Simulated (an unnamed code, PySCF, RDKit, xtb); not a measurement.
# GeSiH4BrOF: a search for the lowest isomer, part 2 of 2

Given the formula GeSiH4BrOF and nothing else, which arrangement of the atoms is the most stable in the gas at 298.15 K, and what are its properties?

xtb, the unnamed code and PySCF; isolated molecules. The steps go on from the part before.

## (11) c670b at CCSD(T)/def2-SVP

Input file input.yaml:

```yaml
crystal:
  periodic: [false, false, false]
  atoms:
    - {symbol: Br, position_ang: [1.502069, -0.040567, -1.164519]}
    - {symbol: F, position_ang: [0.225859, 2.645696, 1.938437]}
    - {symbol: Ge, position_ang: [0.871846, -0.787095, 0.942028]}
    - {symbol: O, position_ang: [-0.577948, 0.149252, 1.451486]}
    - {symbol: Si, position_ang: [-0.984620, 1.741277, 1.328831]}
    - {symbol: H, position_ang: [-1.160843, 2.154597, -0.083907]}
    - {symbol: H, position_ang: [-2.186097, 1.954082, 2.167712]}
    - {symbol: H, position_ang: [0.411957, -2.236431, 0.828253]}
    - {symbol: H, position_ang: [2.017992, -0.492530, 1.906618]}
basis:
  gaussian: {orbitals: def2-SVP}
correlation: {method: ccsd_t, frozen_orbitals: {F: 1, H: 0, Si: 5, O: 1, Ge: 9, Br: 9}}
```

Run with:

```bash
$ dft run input.yaml --threads 2 --pin off --max-ram 4350MiB --events-out events.jsonl --progress --plain --runs-dir runs
```

Output (excerpt; [...] marks lines left out):

```text
Warning: RAYON_NUM_THREADS=2 ignored (pool sized by the plan → 2); use --threads N
Functional definition: HF
  name "HF"
[...]
1244 factors; integrals over basis functions are off by at most 1.3e-3 eV
[...]
mean field -139123.98180652 eV, -5112.7120297679 hartree, gradient 4.5e-6 eV, S^2 0.000000; 0 other end points of the search recorded, 0 dependent functions left out
25 core orbitals not correlated: weight in the atoms' cores, before any rotation towards them, 1.000 or more for the frozen orbitals, at most 0.000 for the correlated occupied ones
reference -139123.98180652 eV, -5112.7120297679 hartree; 26, 26 occupied and 79, 79 virtual orbitals, 1244 factors
second order -25.08519425 eV of doubles, -0.00000000 eV of singles
cycle   1  -24.92360396 eV  change    1.6e-1 eV  update   1.2e-1
[...]
cycle   8  -25.68902695 eV  change    5.4e-5 eV  update   4.1e-5
perturbative correction -0.57135009 eV, -0.0209967286 hartree
Total energy: -139150.24218356 eV, -5113.6770808242 hartree
```

Wall time 19 s (2 threads of Intel Xeon 6975P-C (Granite Rapids), shared host); peak memory 0.79 GiB.

## (12) The ranking

Energies in kcal/mol from c864b; G adds the thermal terms to the CCSD(T)/def2-SVP + MP2/def2-TZVPP - MP2/def2-SVP energy. The columns left of the relaxed level are at the tight-binding geometries.

```
label                SMILES     spin  GFN2-xTB  HF/STO-3G  r2SCAN-D4/def2-SVP  PBE0-D3(BJ)/pcseg-1  HF/def2-SVP  MP2/def2-SVP  CCSD(T)/def2-SVP + MP2/def2-TZVPP - MP2/def2-SVP     G  share at equilibrium     T1
c864b  F[Si@H](Br)[O][GeH3]  singlet       0.0        0.0                 0.0                  0.0          0.0           0.0                                               0.0   0.0                99.9 %  0.010
c670b  F[SiH2][O][GeH2][Br]  singlet     -11.5        2.5                 5.4                  5.2          2.5           3.8                                               4.3   4.4                 0.1 %  0.010
c818b  [F][GeH2][O][SiH2]Br  singlet       3.4       11.5                18.2                 18.5         16.7          16.8                                              19.8  19.8               < 0.1 %  0.011
```

Lowest found: c864b, `F[Si@H](Br)[O][GeH3]`, a singlet of point group C1. Bond lengths: Ge3–O4 1.832 Å, Br1–Si5 2.226 Å, F2–Si5 1.620 Å, O4–Si5 1.620 Å, Si5–H6 1.472 Å, Ge3–H7 1.528 Å, Ge3–H8 1.531 Å, Ge3–H9 1.530 Å. Some angles: Ge3–O4–Si5 132.9°, Br1–Si5–F2 105.9°, Br1–Si5–O4 110.3°, F2–Si5–O4 110.7°, O4–Ge3–H7 103.5°, O4–Ge3–H8 107.7°, O4–Ge3–H9 106.4°, Br1–Si5–H6 110.2°, F2–Si5–H6 108.3°, O4–Si5–H6 111.2°.

```xyz
9

Br    1.0231    0.8462    1.2255
F     1.9154    3.4314   -0.2181
Ge    0.0743    0.8269   -2.5036
O    -0.1757    2.2398   -1.3645
Si    0.5141    2.6604    0.0394
H    -0.3646    3.5485    0.8186
H    -0.4865    1.3347   -3.8312
H     1.5765    0.5370   -2.5633
H    -0.7261   -0.3416   -1.9254
```

## (13) Density, orbitals and dipole (PBE0/def2-SVPD)

Input file input.yaml:

```yaml
basis:
  gaussian: {orbitals: def2-SVPD}
crystal:
  periodic: [false, false, false]
  atoms:
    - {symbol: Br, position_ang: [1.023144, 0.846203, 1.225504]}
    - {symbol: F, position_ang: [1.915445, 3.431380, -0.218064]}
    - {symbol: Ge, position_ang: [0.074304, 0.826874, -2.503609]}
    - {symbol: O, position_ang: [-0.175694, 2.239817, -1.364469]}
    - {symbol: Si, position_ang: [0.514086, 2.660350, 0.039425]}
    - {symbol: H, position_ang: [-0.364601, 3.548524, 0.818581]}
    - {symbol: H, position_ang: [-0.486523, 1.334680, -3.831165]}
    - {symbol: H, position_ang: [1.576512, 0.537025, -2.563272]}
    - {symbol: H, position_ang: [-0.726144, -0.341648, -1.925426]}
output: {forces: true, orbitals: {seedname: orbitals}}
hamiltonian: {xc: {name: PBE0}}
```

Run with:

```bash
$ dft run input.yaml --threads 2 --pin off --max-ram 4350MiB --events-out events.jsonl --progress --plain --runs-dir runs
```

Output (excerpt; [...] marks lines left out):

```text
Warning: RAYON_NUM_THREADS=2 ignored (pool sized by the plan → 2); use --threads N
Functional definition: PBE0
  name "PBE0"
[...]
1744 factors; integrals over basis functions are off by at most 1.2e-3 eV
[...]
mean field -139231.15282868 eV, -5116.6504921889 hartree, gradient 2.3e-5 eV, S^2 0.000000; 0 other end points of the search recorded, 0 dependent functions left out
[...]
Atom 4 at     0.514086     2.660350     0.039425 Å, force    -0.114064    -0.086930     0.177734 eV/Å
Atom 5 at    -0.364601     3.548524     0.818581 Å, force    -0.003736     0.034551     0.023429 eV/Å
Atom 6 at    -0.486523     1.334680    -3.831165 Å, force    -0.015119     0.003599    -0.044594 eV/Å
Atom 7 at     1.576512     0.537025    -2.563272 Å, force     0.037753    -0.005493    -0.004608 eV/Å
Atom 8 at    -0.726144    -0.341648    -1.925426 Å, force    -0.022057    -0.035517     0.004134 eV/Å
Dipole moment:    -0.242436    -0.255728    -0.336741 e Å
```

Wall time 6 s (2 threads of Intel Xeon 6975P-C (Granite Rapids), shared host); peak memory 0.66 GiB.

## (14) Frequencies after a tight-binding relaxation (GFN2-xTB)

Input file start.xyz:

```xyz
9
c864b
Br     1.023144     0.846203     1.225504
F      1.915445     3.431380    -0.218064
Ge     0.074304     0.826874    -2.503609
O     -0.175694     2.239817    -1.364469
Si     0.514086     2.660350     0.039425
H     -0.364601     3.548524     0.818581
H     -0.486523     1.334680    -3.831165
H      1.576512     0.537025    -2.563272
H     -0.726144    -0.341648    -1.925426
```

Run with:

```bash
$ xtb start.xyz --gfn 2 --ohess tight
```

Output (excerpt; [...] marks lines left out):

```text
[...]
         ::                     SUMMARY                     ::
         :::::::::::::::::::::::::::::::::::::::::::::::::::::
         :: total energy             -18.766033450823 Eh    ::
         :: gradient norm              0.000326847687 Eh/a0 ::
         :: HOMO-LUMO gap              6.420655907747 eV    ::
         ::.................................................::
         :: SCC energy               -18.841590583395 Eh    ::
         :: -> isotropic ES            0.054161556331 Eh    ::
         :: -> anisotropic ES         -0.011023483917 Eh    ::
         :: -> anisotropic XC         -0.024513266570 Eh    ::
         :: -> dispersion             -0.006812629237 Eh    ::
         :: repulsion energy           0.075557132572 Eh    ::
         :: add. restraining           0.000000000000 Eh    ::
         :: total charge              -0.000000000000 e     ::
         :::::::::::::::::::::::::::::::::::::::::::::::::::::
[...]
          | TOTAL ENERGY              -18.766033450831 Eh   |
          | TOTAL ENTHALPY            -18.718047374390 Eh   |
          | TOTAL FREE ENERGY         -18.763322940211 Eh   |
          | GRADIENT NORM               0.000326520886 Eh/α |
[...]
```

## (15) Electronic excitations (TD-B3LYP/def2-SVPD)

An in-house driver calls PySCF's response routines at TD-B3LYP/def2-SVPD; it has no typed input.

Output:

```text
coarse grid: 41528 points
cycle   1  E = -5117.4279543303  dE = -1.259e+00  |g| = 1.015e+00  |ddm| = 4.051e+00
cycle   2  E = -5116.9304462075  dE =  4.975e-01  |g| = 1.895e+00  |ddm| = 3.132e+00
cycle   3  E = -5117.5907252905  dE = -6.603e-01  |g| = 2.378e-01  |ddm| = 2.235e+00
cycle   4  E = -5117.6011545511  dE = -1.043e-02  |g| = 8.204e-02  |ddm| = 3.852e-01
cycle   5  E = -5117.6021151618  dE = -9.606e-04  |g| = 2.994e-02  |ddm| = 8.340e-02
cycle   6  E = -5117.6022468187  dE = -1.317e-04  |g| = 7.039e-03  |ddm| = 3.164e-02
cycle   7  E = -5117.6022537429  dE = -6.924e-06  |g| = 7.382e-04  |ddm| = 6.525e-03
final grid: 82344 points
cycle   8  E = -5117.6022234280  dE =  1.215e-07  |g| = 1.177e-03  |ddm| = 4.586e-03
cycle   9  E = -5117.6022227800  dE =  6.480e-07  |g| = 2.138e-03  |ddm| = 3.953e-03
cycle  10  E = -5117.6022237157  dE = -9.357e-07  |g| = 2.200e-04  |ddm| = 2.507e-03
cycle  11  E = -5117.6022237255  dE = -9.789e-09  |g| = 1.258e-05  |ddm| = 2.900e-04
cycle  12  E = -5117.6022237256  dE = -5.821e-11  |g| = 5.964e-06  |ddm| = 2.025e-05
converged SCF energy = -5117.6022237256

Static polarisability (au): isotropic 78.548, principal 68.256 79.192 88.196

Singlet excitations
state   eV       nm        f      main configurations
  1   6.8450    181.1   0.01171   H->L 0.92
  2   6.9827    177.6   0.02898   H-1->L 0.95
  3   7.2371    171.3   0.03790   H->L+1 0.69, H->L+2 0.26
  4   7.2786    170.3   0.00057   H-2->L 0.68, H-1->L+1 0.17
  5   7.3067    169.7   0.03163   H-1->L+1 0.52, H-2->L 0.23, H-1->L+2 0.18
  6   7.4220    167.0   0.02712   H-3->L 0.90
  7   7.5996    163.1   0.00443   H->L+2 0.69, H->L+1 0.27
  8   7.7005    161.0   0.00828   H-1->L+2 0.69, H-1->L+1 0.26

Triplet excitations (Tamm-Dancoff, eV): 6.6155 6.8002 6.8520
```

The roots found:

```
excited state  energy (eV)  strength
            1        6.845    0.0117
            2        6.983    0.0290
            3        7.237    0.0379
            4        7.279    0.0006
            5        7.307    0.0316
            6        7.422    0.0271
            7        7.600    0.0044
            8        7.700    0.0083
```

## (16) NMR shieldings (GIAO PBE0/pcSseg-1)

An in-house driver calls PySCF's response routines at GIAO PBE0/pcSseg-1; it has no typed input.

Output:

```text
coarse grid: 41528 points
cycle   1  E = -5116.7282726947  dE = -1.480e+00  |g| = 1.408e+00  |ddm| = 2.995e+00
cycle   2  E = -5116.3875537914  dE =  3.407e-01  |g| = 1.853e+00  |ddm| = 1.761e+00
cycle   3  E = -5116.8890035743  dE = -5.014e-01  |g| = 3.961e-01  |ddm| = 1.359e+00
cycle   4  E = -5116.9152724091  dE = -2.627e-02  |g| = 1.230e-01  |ddm| = 2.961e-01
cycle   5  E = -5116.9170556114  dE = -1.783e-03  |g| = 3.424e-02  |ddm| = 8.359e-02
cycle   6  E = -5116.9172045314  dE = -1.489e-04  |g| = 1.045e-02  |ddm| = 2.319e-02
cycle   7  E = -5116.9172170715  dE = -1.254e-05  |g| = 1.549e-03  |ddm| = 6.017e-03
cycle   8  E = -5116.9172172444  dE = -1.729e-07  |g| = 2.789e-04  |ddm| = 1.013e-03
final grid: 82344 points
cycle   9  E = -5116.9172124472  dE = -3.884e-08  |g| = 3.095e-04  |ddm| = 7.942e-04
cycle  10  E = -5116.9172124394  dE =  7.813e-09  |g| = 3.814e-04  |ddm| = 4.818e-04
cycle  11  E = -5116.9172124588  dE = -1.938e-08  |g| = 8.426e-05  |ddm| = 2.562e-04
cycle  12  E = -5116.9172124600  dE = -1.193e-09  |g| = 4.400e-06  |ddm| = 5.583e-05
cycle  13  E = -5116.9172124600  dE = -2.728e-12  |g| = 1.625e-06  |ddm| = 5.783e-06
converged SCF energy = -5116.9172124600

GIAO shielding tensors (ppm)
atom      isotropic    diamagn.    paramagn.     s11        s22        s33       span
  0 Br    2483.007    3129.320    -646.313   2231.182   2295.325   2922.513    691.331
  1 F      289.972     465.326    -175.354    223.943    282.907    363.066    139.123
  2 Ge    1405.854    2756.801   -1350.947   1298.165   1324.988   1594.408    296.244
  3 O      265.740     400.813    -135.073    192.837    281.729    322.654    129.818
  4 Si     376.038     877.299    -501.261    354.988    374.958    398.168     43.180
  5 H       25.900      27.231      -1.331     21.461     23.106     33.131     11.670
  6 H       26.101      26.706      -0.604     19.441     21.593     37.270     17.829
  7 H       25.855      28.609      -2.754     19.062     23.324     35.179     16.116
  8 H       25.988      29.684      -3.697     19.220     23.069     35.674     16.454
```

Isotropic shieldings, averaged over atoms that the bond graph makes equivalent (absolute, not shifts; non-relativistic, which misses 10 ppm and more beside bromine and heavier atoms):

```csv
atoms,shielding (ppm)
Br1,2483.0
F2,290.0
Ge3,1405.9
O4,265.7
Si5,376.0
H6,25.90
"H7, H8, H9",25.98
```

## (17) The cation at the same geometry (PBE0/def2-SVPD)

input.yaml: that of step 13 with these lines changed.

```diff
@@ -1,3 +1 @@
-basis:
-  gaussian: {orbitals: def2-SVPD}
 crystal:
@@ -14,3 +12,10 @@
     - {symbol: H, position_ang: [-0.726144, -0.341648, -1.925426]}
-output: {forces: true, orbitals: {seedname: orbitals}}
-hamiltonian: {xc: {name: PBE0}}
+basis:
+  gaussian:
+    orbitals: def2-SVPD
+total_charge: 1
+magnetization:
+  spin_polarized: true
+  initial_magnetization: 1
+hamiltonian:
+  xc: pbe0
```

Run with:

```bash
$ dft run input.yaml --threads 2 --pin off --max-ram 4350MiB --events-out events.jsonl --progress --plain --runs-dir runs
```

Output (excerpt; [...] marks lines left out):

```text
Warning: RAYON_NUM_THREADS=2 ignored (pool sized by the plan → 2); use --threads N
Functional definition: PBE0
  name "PBE0"
[...]
1744 factors; integrals over basis functions are off by at most 1.2e-3 eV
[...]
mean field -139220.30115990 eV, -5116.2517007169 hartree, gradient 9.2e-6 eV, S^2 0.757614; 7 other end points of the search recorded, 0 dependent functions left out
reference -139220.30121143 eV, -5116.2517026104 hartree; 51, 50 occupied and 130, 131 virtual orbitals, 1744 factors
Total energy: -139220.30121143 eV, -5116.2517026104 hartree
```

Run time: 35 s. Hardware: 2 threads of Intel Xeon 6975P-C (Granite Rapids), shared host; peak memory 1 GiB.

Difference from the parent: 10.85 eV.

## (18) The anion at the same geometry (PBE0/def2-SVPD)

input.yaml: that of step 17 with these lines changed.

```diff
@@ -13,9 +13,6 @@
 basis:
-  gaussian:
-    orbitals: def2-SVPD
-total_charge: 1
-magnetization:
-  spin_polarized: true
-  initial_magnetization: 1
-hamiltonian:
-  xc: pbe0
+  gaussian: {orbitals: def2-SVPD}
+total_charge: -1
+magnetization: {spin_polarized: true, initial_magnetization: 1}
+hamiltonian: {xc: pbe0}
+scf: {lower_state_search: off}
```

Run with:

```bash
$ dft run input.yaml --threads 2 --pin off --max-ram 4350MiB --events-out events.jsonl --progress --plain --runs-dir runs
```

Output (excerpt; [...] marks lines left out):

```text
Warning: RAYON_NUM_THREADS=2 ignored (pool sized by the plan → 2); use --threads N
Functional definition: PBE0
  name "PBE0"
[...]
1744 factors; integrals over basis functions are off by at most 1.2e-3 eV
[...]
mean field -139230.30119407 eV, -5116.6191951943 hartree, gradient 8.9e-6 eV, S^2 0.751337; 0 other end points of the search recorded, 0 dependent functions left out
reference -139230.30123932 eV, -5116.6191968572 hartree; 52, 51 occupied and 129, 130 virtual orbitals, 1744 factors
Total energy: -139230.30123932 eV, -5116.6191968572 hartree
Checks for a lower state left out: stability, starts, cluster_reference, orbital_swaps, neighbouring_geometries, increment
```

It took 11 s on 2 threads of Intel Xeon 6975P-C (Granite Rapids), shared host; peak memory 0.74 GiB.

Parent less the species with the added electron: -0.85 eV. The extra electron isn't bound at this geometry, so the number measures the basis, not the molecule.

## (19) The triplet at the same geometry (PBE0/def2-SVPD)

Input file input.yaml:

```yaml
crystal:
  periodic: [false, false, false]
  atoms:
    - symbol: Br
      position_ang: [1.023144, 0.846203, 1.225504]
    - symbol: F
      position_ang: [1.915445, 3.431380, -0.218064]
    - symbol: Ge
      position_ang: [0.074304, 0.826874, -2.503609]
    - symbol: O
      position_ang: [-0.175694, 2.239817, -1.364469]
    - symbol: Si
      position_ang: [0.514086, 2.660350, 0.039425]
    - symbol: H
      position_ang: [-0.364601, 3.548524, 0.818581]
    - symbol: H
      position_ang: [-0.486523, 1.334680, -3.831165]
    - symbol: H
      position_ang: [1.576512, 0.537025, -2.563272]
    - symbol: H
      position_ang: [-0.726144, -0.341648, -1.925426]
basis:
  gaussian:
    orbitals: def2-SVPD
magnetization:
  spin_polarized: true
  initial_magnetization: 2
hamiltonian:
  xc: {name: PBE0}
```

Run with:

```bash
$ dft run input.yaml --threads 2 --pin off --max-ram 4350MiB --events-out events.jsonl --progress --plain --runs-dir runs
```

Output (excerpt; [...] marks lines left out):

```text
Warning: RAYON_NUM_THREADS=2 ignored (pool sized by the plan → 2); use --threads N
Functional definition: PBE0
  name "PBE0"
[...]
1744 factors; integrals over basis functions are off by at most 1.2e-3 eV
[...]
mean field -139224.28236704 eV, -5116.3980073807 hartree, gradient 9.6e-6 eV, S^2 2.007975; 7 other end points of the search recorded, 0 dependent functions left out
reference -139224.28242091 eV, -5116.3980093605 hartree; 52, 50 occupied and 129, 131 virtual orbitals, 1744 factors
Total energy: -139224.28242091 eV, -5116.3980093605 hartree
```

Wall time 34 s (2 threads of Intel Xeon 6975P-C (Granite Rapids), shared host); peak memory 0.99 GiB.

It lies 6.87 eV above the singlet.

## (20) What came out

The summary covers parts 1 to 2.

```
                                                      quantity                                                                     value
                                        lowest structure found                                         F[Si@H](Br)[O][GeH3], singlet, C1
                                                 next finalist                   F[SiH2][O][GeH2][Br], singlet, 4.4 kcal/mol higher in G
                     share at equilibrium, among the finalists                                                                    99.9 %
                                                        funnel  72 starts, 66 minima at GFN2-xTB, 12 screening runs, 6 relaxed, 3 ranked
harmonic wavenumbers, lowest and highest (PBE0-D3(BJ)/pcseg-1)                                                          35 and 2360 cm⁻¹
                           rotational constants, same geometry                                             0.07511, 0.0259, 0.02078 cm⁻¹
                                dipole moment (PBE0/def2-SVPD)                                                                    2.34 D
                                  HOMO energy (PBE0/def2-SVPD)                                                                  -8.75 eV
                                  LUMO energy (PBE0/def2-SVPD)                                                                  -0.57 eV
                                HOMO–LUMO gap (PBE0/def2-SVPD)                                                                   8.18 eV
                        lowest excitation (TD-B3LYP/def2-SVPD)                                                       6.84 eV (f = 0.012)
                  strongest of the states computed, same level                                                       7.24 eV (f = 0.038)
           lowest triplet excitation, same level, Tamm-Dancoff                                                                   6.62 eV
                                    vertical ionisation energy                                                                  10.85 eV
                                    vertical electron affinity                        -0.85 eV (unbound: the value depends on the basis)
                                 vertical triplet less singlet                                                                  +6.87 eV
```

In words: The search ends on `F[Si@H](Br)[O][GeH3]`. The margin of 4.4 kcal/mol over the next finalist is beyond the usual error of the last level; it says nothing of structures that weren't ranked. HF/STO-3G, r2SCAN-D4/def2-SVP, PBE0-D3(BJ)/pcseg-1, HF/def2-SVP and MP2/def2-SVP already put its bonding pattern lowest among the structures in one piece; GFN2-xTB favours the singlet [F][Ge][Br].[OH][SiH3] ‡ (c208a, not a finalist). 3 minima inside the window were never screened. Lowest found is not proven lowest: the search is finite, and each finalist counts with one conformer. Patterns outside the rules of the enumeration were met only by chance.

‡ marks the bonded skeleton alone, with all bonds drawn single: no Lewis structure was assigned that passes a check against the bond lengths.
